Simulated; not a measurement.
**BBrF radical: an energy map over angle F1–B2–Br3 and change of the bonds B2–F1, B2–Br3, all alike**

How does the energy of BBrF, SMILES F[B]Br, spin multiplicity 2 change over two coordinates at once? A grid of runs gives the map.

Computed with an electronic-structure code. Level: UKS wB97X-V/def2-SVP.

### Step 1. The system as given

SMILES `F[B]Br`, 3 atoms, charge 0, spin multiplicity 2.

Atoms are counted from 1 here; the program's logs count them from 0.

Bond lengths: F1–B2 1.311 Å, B2–Br3 1.917 Å. Angles: F1–B2–Br3 123.0°.

Coordinates:

```
atom    x (Å)    y (Å)    z (Å)
  F1  -0.3454   1.2669  -0.0595
  B2   0.4026   0.2355   0.2485
 Br3  -0.0682  -1.5673  -0.2022
```

### Step 2. Relaxing the molecule

input.yaml

```yaml
crystal:
  periodic: [false, false, false]
  atoms:
    - { symbol: F, position_ang: [-0.345428, 1.266938, -0.059508] }
    - { symbol: B, position_ang: [0.402637, 0.235549, 0.248473] }
    - { symbol: Br, position_ang: [-0.068209, -1.567288, -0.202165] }
magnetization:
  spin_polarized: true
  initial_magnetization: 1
basis:
  gaussian: { orbitals: def2-SVP }
hamiltonian:
  xc: { name: wB97X-V }
output:
  forces: true
relax:
  f_tol: 0.003
  max_steps: 120
```

Run with:

```sh
$ dft run input.yaml --threads 1 --pin off --max-ram 2560MiB --backend cpu --events-out ev --progress --plain --runs-dir out
```

Standard output:

```text
Warning: RAYON_NUM_THREADS=1 ignored (pool sized by the plan → 1); use --threads N
The last accepted step is kept in <dir> (removed where the run ends without a failure and the disk answers)
Engine: dft, x86_64-unknown-linux-gnu
Functional definition: wB97X-V
  parameter omega = 0.3/bohr
  parameter cx = 0.167
  parameter cx1 = 0.603
  parameter cx2 = 1.194
  parameter css0 = 0.556
  parameter css1 = -0.257
  parameter cos0 = 1.219
  parameter cos1 = -1.850
  parameter b = 6.0
  parameter c = 0.01
  exchange = spin_sum(e_x_unif_sr(omega)*poly(b97_u_x, 1 - cx, cx1, cx2)) + cx*exact_x_sr(omega) + exact_x_lr(omega)
  correlation = spin_sum(e_c_pw_same_spin*poly(b97_u_same, css0, css1))
      + integral(e_c_pw_opposite_spin*poly(b97_u_opposite, cos0, cos1)) + vv10(b, c)
632 factors; integrals over basis functions are off by at most 2.7e-4 eV
154 factors; integrals over basis functions are off by at most 6.5e-7 eV
mean field evaluation 1: about -73419.5963 eV, gradient 1.7e1 eV
mean field evaluation 2: about -73419.7246 eV, gradient 2.0e1 eV
mean field evaluation 4: about -73420.9798 eV, gradient 7.5e-1 eV
mean field evaluation 8: about -73421.0107 eV, gradient 3.6e-2 eV
mean field evaluation 16: about -73421.0108 eV, gradient 8.9e-5 eV
mean field -73421.01075474 eV, -2698.1723786881 hartree, gradient 8.9e-5 eV, S^2 0.752169; 0 other end points of the search recorded, 0 dependent functions left out
the calculation of the forces begins
reference -73421.01075437 eV, -2698.1723786745 hartree; 25, 24 occupied and 35, 36 virtual orbitals, 632 factors
relax step   1: F+E_penalty+E_count = -73421.01075474 eV  Δ(F+E_penalty+E_count) = +0.000e0 eV  max|allowed force component| = 3.277e-1 eV/Å  Δτ_max = 0.0000 Å  (31 SCF iters, accepted)
these checks for a lower state are left out or cut short: starts, cluster_reference, orbital_swaps, neighbouring_geometries, increment
632 factors; integrals over basis functions are off by at most 2.8e-4 eV
154 factors; integrals over basis functions are off by at most 6.5e-7 eV
mean field -73421.01316055 eV, -2698.1724671001 hartree, gradient 1.8e-5 eV, S^2 0.752132; 0 other end points of the search recorded, 0 dependent functions left out
the calculation of the forces begins
reference -73421.01316019 eV, -2698.1724670868 hartree; 25, 24 occupied and 35, 36 virtual orbitals, 632 factors
relax step   2: F+E_penalty+E_count = -73421.01316055 eV  Δ(F+E_penalty+E_count) = -2.406e-3 eV  max|allowed force component| = 9.922e-2 eV/Å  Δτ_max = 0.0089 Å  (38 SCF iters, accepted)
these checks for a lower state are left out or cut short: starts, cluster_reference, orbital_swaps, neighbouring_geometries, increment
632 factors; integrals over basis functions are off by at most 2.8e-4 eV
154 factors; integrals over basis functions are off by at most 6.5e-7 eV
mean field evaluation 32: about -73421.0134 eV, gradient 1.5e-5 eV
mean field -73421.01342417 eV, -2698.1724767880 hartree, gradient 1.5e-5 eV, S^2 0.752119; 0 other end points of the search recorded, 0 dependent functions left out
the calculation of the forces begins
reference -73421.01342381 eV, -2698.1724767747 hartree; 25, 24 occupied and 35, 36 virtual orbitals, 632 factors
relax step   3: F+E_penalty+E_count = -73421.01342417 eV  Δ(F+E_penalty+E_count) = -2.636e-4 eV  max|allowed force component| = 7.533e-3 eV/Å  Δτ_max = 0.0019 Å  (30 SCF iters, accepted)
these checks for a lower state are left out or cut short: starts, cluster_reference, orbital_swaps, neighbouring_geometries, increment
632 factors; integrals over basis functions are off by at most 2.8e-4 eV
154 factors; integrals over basis functions are off by at most 6.5e-7 eV
mean field -73421.01342645 eV, -2698.1724768717 hartree, gradient 3.0e-5 eV, S^2 0.752119; 0 other end points of the search recorded, 0 dependent functions left out
the calculation of the forces begins
reference -73421.01342609 eV, -2698.1724768585 hartree; 25, 24 occupied and 35, 36 virtual orbitals, 632 factors
relax step   4: F+E_penalty+E_count = -73421.01342645 eV  Δ(F+E_penalty+E_count) = -2.279e-6 eV  max|allowed force component| = 5.663e-4 eV/Å  Δτ_max = 0.0004 Å  (25 SCF iters, accepted)
632 factors; integrals over basis functions are off by at most 2.8e-4 eV
154 factors; integrals over basis functions are off by at most 6.5e-7 eV
mean field -73421.01342645 eV, -2698.1724768717 hartree, gradient 3.0e-5 eV, S^2 0.752119; 1 other end points of the search recorded, 0 dependent functions left out
the calculation of the forces begins
reference -73421.01342609 eV, -2698.1724768585 hartree; 25, 24 occupied and 35, 36 virtual orbitals, 632 factors
Total energy: -73421.01342609 eV, -2698.1724768585 hartree
Atom 0 at    -0.344664     1.257220    -0.060101 Å, force     0.000304    -0.000047     0.000164 eV/Å
Atom 1 at     0.402762     0.235091     0.248494 Å, force    -0.000323     0.000566    -0.000121 eV/Å
Atom 2 at    -0.069098    -1.557112    -0.201594 Å, force     0.000019    -0.000520    -0.000044 eV/Å
Dipole moment:    -0.010317     0.005681    -0.005142 e Å
```


Relaxation path:

```
step  energy from step 1 (eV)  largest force component (eV/Å)
   1                   0.0000                          0.3277
   2                  -0.0024                          0.0992
   3                  -0.0027                          0.0075
   4                  -0.0027                          0.0006
```

Bonds that changed most:

```
  bond  before (Å)  after (Å)  change (Å)
B2–Br3       1.917      1.907      -0.010
 F1–B2       1.311      1.303      -0.007
```

### Step 3. Setting up the map

The axes are (1) angle F1–B2–Br3: 9 values from 77.6 to 167.6 °; (2) change of the bonds B2–F1, B2–Br3, all alike: 9 values from −0.177 to 0.273 Å.

Nothing else is relaxed (all other coordinates rigid). Energies count from the relaxed molecule at the same level. Points are written as (first, second).

Below, 3 of the grid's runs; all are launched alike.

### Step 4. The run at (77.6°, −0.177 Å)

input.yaml

```yaml
crystal:
  periodic: [false, false, false]
  atoms:
    - { symbol: F, position_ang: [-0.478884, 0.786644, -0.184021] }
    - { symbol: B, position_ang: [0.402762, 0.235091, 0.248494] }
    - { symbol: Br, position_ang: [-0.548475, -1.048818, -0.41494] }
magnetization:
  spin_polarized: true
  initial_magnetization: 1
basis:
  gaussian: { orbitals: def2-SVP }
hamiltonian:
  xc: { name: wB97X-V }
output:
  forces: true
```

Run with:

```sh
$ dft run input.yaml --threads 1 --pin off --max-ram 2560MiB --backend cpu --events-out ev --progress --plain --runs-dir out
```

Standard output:

```text
Warning: RAYON_NUM_THREADS=1 ignored (pool sized by the plan → 1); use --threads N
Engine: dft, x86_64-unknown-linux-gnu
Functional definition: wB97X-V
  parameter omega = 0.3/bohr
  parameter cx = 0.167
  parameter cx1 = 0.603
  parameter cx2 = 1.194
  parameter css0 = 0.556
  parameter css1 = -0.257
  parameter cos0 = 1.219
  parameter cos1 = -1.850
  parameter b = 6.0
  parameter c = 0.01
  exchange = spin_sum(e_x_unif_sr(omega)*poly(b97_u_x, 1 - cx, cx1, cx2)) + cx*exact_x_sr(omega) + exact_x_lr(omega)
  correlation = spin_sum(e_c_pw_same_spin*poly(b97_u_same, css0, css1))
      + integral(e_c_pw_opposite_spin*poly(b97_u_opposite, cos0, cos1)) + vv10(b, c)
573 factors; integrals over basis functions are off by at most 9.3e-4 eV
118 factors; integrals over basis functions are off by at most 4.4e-6 eV
mean field evaluation 1: about -73413.0699 eV, gradient 1.6e1 eV
mean field evaluation 2: about -73413.3306 eV, gradient 1.6e1 eV
mean field evaluation 4: about -73414.0605 eV, gradient 6.8e-1 eV
mean field evaluation 8: about -73414.1441 eV, gradient 1.2e-1 eV
mean field evaluation 16: about -73414.1449 eV, gradient 1.3e-4 eV
mean field -73414.14488938 eV, -2697.9200627900 hartree, gradient 4.7e-5 eV, S^2 0.753690; 0 other end points of the search recorded, 0 dependent functions left out
the calculation of the forces begins
reference -73414.14488876 eV, -2697.9200627672 hartree; 25, 24 occupied and 35, 36 virtual orbitals, 573 factors
Total energy: -73414.14488876 eV, -2697.9200627672 hartree
Atom 0 at    -0.478884     0.786644    -0.184021 Å, force   -10.649690    23.627884    -3.447767 eV/Å
Atom 1 at     0.402762     0.235091     0.248494 Å, force    12.890481    -4.879117     6.657332 eV/Å
Atom 2 at    -0.548475    -1.048818    -0.414940 Å, force    -2.240792   -18.748766    -3.209564 eV/Å
Dipole moment:    -0.025516     0.267913     0.013868 e Å
```

Run time: 5.3 s. Hardware: 1 thread of Intel Xeon Platinum 8488C (Sapphire Rapids), shared host; peak memory 0.22 GiB.

Energy on the map's scale: 663 kJ/mol.

### Step 5. Grid point (88.9°, −0.064 Å)

input.yaml

```yaml
crystal:
  periodic: [false, false, false]
  atoms:
    - { symbol: F, position_ang: [-0.515146, 0.944389, -0.187666] }
    - { symbol: B, position_ang: [0.402762, 0.235091, 0.248494] }
    - { symbol: Br, position_ang: [-0.48273, -1.246061, -0.399036] }
magnetization:
  spin_polarized: true
  initial_magnetization: 1
basis:
  gaussian: { orbitals: def2-SVP }
hamiltonian:
  xc: { name: wB97X-V }
output:
  forces: true
```

Run with:

```sh
$ dft run input.yaml --threads 1 --pin off --max-ram 2560MiB --backend cpu --events-out ev --progress --plain --runs-dir out
```

Standard output:

```text
Warning: RAYON_NUM_THREADS=1 ignored (pool sized by the plan → 1); use --threads N
Engine: dft, x86_64-unknown-linux-gnu
Functional definition: wB97X-V
  parameter omega = 0.3/bohr
  parameter cx = 0.167
  parameter cx1 = 0.603
  parameter cx2 = 1.194
  parameter css0 = 0.556
  parameter css1 = -0.257
  parameter cos0 = 1.219
  parameter cos1 = -1.850
  parameter b = 6.0
  parameter c = 0.01
  exchange = spin_sum(e_x_unif_sr(omega)*poly(b97_u_x, 1 - cx, cx1, cx2)) + cx*exact_x_sr(omega) + exact_x_lr(omega)
  correlation = spin_sum(e_c_pw_same_spin*poly(b97_u_same, css0, css1))
      + integral(e_c_pw_opposite_spin*poly(b97_u_opposite, cos0, cos1)) + vv10(b, c)
576 factors; integrals over basis functions are off by at most 9.8e-4 eV
118 factors; integrals over basis functions are off by at most 4.0e-6 eV
mean field evaluation 1: about -73417.6243 eV, gradient 1.8e1 eV
mean field evaluation 2: about -73417.7775 eV, gradient 2.0e1 eV
mean field evaluation 4: about -73419.0403 eV, gradient 7.5e-1 eV
mean field evaluation 8: about -73419.1000 eV, gradient 5.7e-2 eV
mean field evaluation 16: about -73419.1001 eV, gradient 2.8e-4 eV
mean field -73419.10014862 eV, -2698.1021652084 hartree, gradient 7.0e-5 eV, S^2 0.751773; 0 other end points of the search recorded, 0 dependent functions left out
the calculation of the forces begins
reference -73419.10014822 eV, -2698.1021651934 hartree; 25, 24 occupied and 35, 36 virtual orbitals, 576 factors
Total energy: -73419.10014822 eV, -2698.1021651934 hartree
Atom 0 at    -0.515146     0.944389    -0.187666 Å, force    -1.932076     8.489787    -0.185315 eV/Å
Atom 1 at     0.402762     0.235091     0.248494 Å, force     1.508002    -1.946208     0.634771 eV/Å
Atom 2 at    -0.482730    -1.246061    -0.399036 Å, force     0.424074    -6.543578    -0.449456 eV/Å
Dipole moment:     0.086625     0.183828     0.067423 e Å
```

It took 8.9 s on 1 thread of Intel Xeon Platinum 8488C (Sapphire Rapids), shared host; peak memory 0.22 GiB.

That is 185 kJ/mol from the zero.

### Step 6. Grid point (122.6°, −0.008 Å)

input.yaml

```yaml
crystal:
  periodic: [false, false, false]
  atoms:
    - { symbol: F, position_ang: [-0.340079, 1.250943, -0.058209] }
    - { symbol: B, position_ang: [0.402762, 0.235091, 0.248494] }
    - { symbol: Br, position_ang: [-0.067125, -1.549592, -0.199709] }
magnetization:
  spin_polarized: true
  initial_magnetization: 1
basis:
  gaussian: { orbitals: def2-SVP }
hamiltonian:
  xc: { name: wB97X-V }
output:
  forces: true
```

Run with:

```sh
$ dft run input.yaml --threads 1 --pin off --max-ram 2560MiB --backend cpu --events-out ev --progress --plain --runs-dir out
```

Standard output:

```text
Warning: RAYON_NUM_THREADS=1 ignored (pool sized by the plan → 1); use --threads N
Engine: dft, x86_64-unknown-linux-gnu
Functional definition: wB97X-V
  parameter omega = 0.3/bohr
  parameter cx = 0.167
  parameter cx1 = 0.603
  parameter cx2 = 1.194
  parameter css0 = 0.556
  parameter css1 = -0.257
  parameter cos0 = 1.219
  parameter cos1 = -1.850
  parameter b = 6.0
  parameter c = 0.01
  exchange = spin_sum(e_x_unif_sr(omega)*poly(b97_u_x, 1 - cx, cx1, cx2)) + cx*exact_x_sr(omega) + exact_x_lr(omega)
  correlation = spin_sum(e_c_pw_same_spin*poly(b97_u_same, css0, css1))
      + integral(e_c_pw_opposite_spin*poly(b97_u_opposite, cos0, cos1)) + vv10(b, c)
573 factors; integrals over basis functions are off by at most 9.7e-4 eV
118 factors; integrals over basis functions are off by at most 4.8e-6 eV
mean field evaluation 1: about -73419.6299 eV, gradient 1.7e1 eV
mean field evaluation 2: about -73419.7795 eV, gradient 2.0e1 eV
mean field evaluation 4: about -73420.9677 eV, gradient 7.1e-1 eV
mean field evaluation 8: about -73421.0110 eV, gradient 3.7e-2 eV
mean field evaluation 16: about -73421.0111 eV, gradient 8.3e-5 eV
mean field -73421.01106509 eV, -2698.1723900935 hartree, gradient 8.3e-5 eV, S^2 0.752081; 0 other end points of the search recorded, 0 dependent functions left out
the calculation of the forces begins
reference -73421.01106474 eV, -2698.1723900806 hartree; 25, 24 occupied and 35, 36 virtual orbitals, 573 factors
Total energy: -73421.01106474 eV, -2698.1723900806 hartree
Atom 0 at    -0.340079     1.250943    -0.058209 Å, force    -0.227246     0.333427    -0.091452 eV/Å
Atom 1 at     0.402762     0.235091     0.248494 Å, force     0.263196    -0.161071     0.129493 eV/Å
Atom 2 at    -0.067125    -1.549592    -0.199709 Å, force    -0.035950    -0.172356    -0.038041 eV/Å
Dipole moment:    -0.015211     0.007907    -0.007631 e Å
```

Wall time 7.5 s (1 thread of Intel Xeon Platinum 8488C (Sapphire Rapids), shared host); peak memory 0.22 GiB.

That is 0.23 kJ/mol from the zero.

### Step 7. The map

81 points were computed. Energies in kJ/mol, from the relaxed molecule at the same level:

```
change of the bonds B2–F1, B2–Br3, all alike (Å) ↓, angle F1–B2–Br3 (°) →  77.6  88.9  100.1  111.4  122.6  133.9  145.1  156.4  167.6
                                                                    0.273   293   218    179    162    160    171    193    224    260
                                                                    0.217   267   179    134    114    111    123    146    180    221
                                                                    0.161   250   148     95     71     67     79    104    140    187
                                                                    0.104   248   127     65     37     31     42     68    107    158
                                                                    0.048   264   123     49     16      7     18     44     85    138
                                                                   −0.008   304   139     53     12      0     10     36     78    133
                                                                   −0.064   376   185     82     32     16     24     50     92    148
                                                                   −0.120   490   268    146     86     64     69     94    137    193
                                                                   −0.177   663   406    261    187    158    158    182    224    281
```

On the same grid, largest force on an atom (eV/Å):

```
change of the bonds B2–F1, B2–Br3, all alike (Å) ↓, angle F1–B2–Br3 (°) →  77.6  88.9  100.1  111.4  122.6  133.9  145.1  156.4  167.6
                                                                    0.273   8.1   8.0    7.2    6.2    6.3    6.3    6.2    6.1    5.8
                                                                    0.217   7.7   7.5    6.8    5.8    5.8    5.8    5.8    5.7    5.5
                                                                    0.161   6.9   6.8    6.1    5.1    5.0    5.1    5.1    5.1    5.0
                                                                    0.104   6.2   5.7    5.0    4.1    3.8    3.9    4.0    4.1    4.1
                                                                    0.048   7.4   4.0    3.4    2.6    2.1    2.3    2.5    2.8    3.9
                                                                   −0.008   9.7   5.4    2.8    1.2    0.4    1.3    2.3    3.4    4.2
                                                                   −0.064  13.3   8.7    6.0    4.6    4.0    3.8    4.4    5.1    5.6
                                                                   −0.120  18.6  13.9   11.0    9.6    9.0    8.7    8.8    9.0    9.4
                                                                   −0.177  26.1  21.4   18.5   16.9   16.1   15.8   15.7   15.9   16.3
```

### Step 8. Outcome

| quantity | value |
| --- | --- |
| lowest point | (122.6°, −0.008 Å), 0.23 kJ/mol |
| highest computed point | (77.6°, −0.177 Å), 662 kJ/mol above the lowest |
| largest force on an atom (eV/Å) | 0.4 at (122.6°, −0.008 Å) to 26.1 at (77.6°, −0.177 Å); 0.4 at the lowest point |
| time for the whole task | 9.4 min on 1 thread, shared host |

What this shows: The lowest computed point is at (122.6°, −0.008 Å), 0.23 kJ/mol from the relaxed molecule at the same level. The grid is coarse, so the true minimum lies between grid points and may sit elsewhere than the lowest one. It is the only kind of minimum in the scanned range. The highest computed point, (77.6°, −0.177 Å), lies 662 kJ/mol above the lowest. Round the minimum the two coordinates are nearly uncoupled.
